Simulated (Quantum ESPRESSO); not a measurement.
Crystal: TiSe.

```xyz
4
Lattice="3.5590 0.0000 0.0000 -1.7795 3.0822 0.0000 0.0000 0.0000 6.2200" Properties=species:S:1:pos:R:3 pbc="T T T"
Se    1.7795    1.0274    4.6650
Se    0.0000    2.0548    1.5550
Ti    0.0000    0.0000    3.1100
Ti    0.0000    0.0000    0.0000
```

Program: Quantum ESPRESSO 7.5. Alike in all runs: task band structure; no spin polarisation; cell as given; smearing fermi-dirac 0.05 eV.

**Question.** Order these runs on this cell by their pressure, lowest first.
A. level PBEsol; potentials or basis GBRV 1.5 PBEsol; k mesh 9 × 9 × 5; cutoff (eV) 612; SCF threshold 8e-10 Ry
B. level r2SCAN; potentials or basis SG15 PBE 1.2; k mesh 7 × 7 × 4; cutoff (eV) 952; SCF threshold 1e-08 Ry; symmetry off
C. level LDA; potentials or basis GBRV 1.5 LDA; k mesh 9 × 9 × 5; cutoff (eV) 612; form of the LDA correlation PZ81; SCF threshold 8e-10 Ry

**Answer.** C (-3.9 GPa), A (-0.7 GPa), B (3.7 GPa).

Caveats: the potentials were made for another functional, which shifts forces and pressure (some runs).

Wall times with 4 atoms in the input: PBEsol band structure, 87 s; LDA band structure, 89 s; r2SCAN band structure, 6.8 min. They ran on 2 MPI ranks of Arm Neoverse V2. Each time covers all that its run computed. The hosts were shared, so the times are rough.
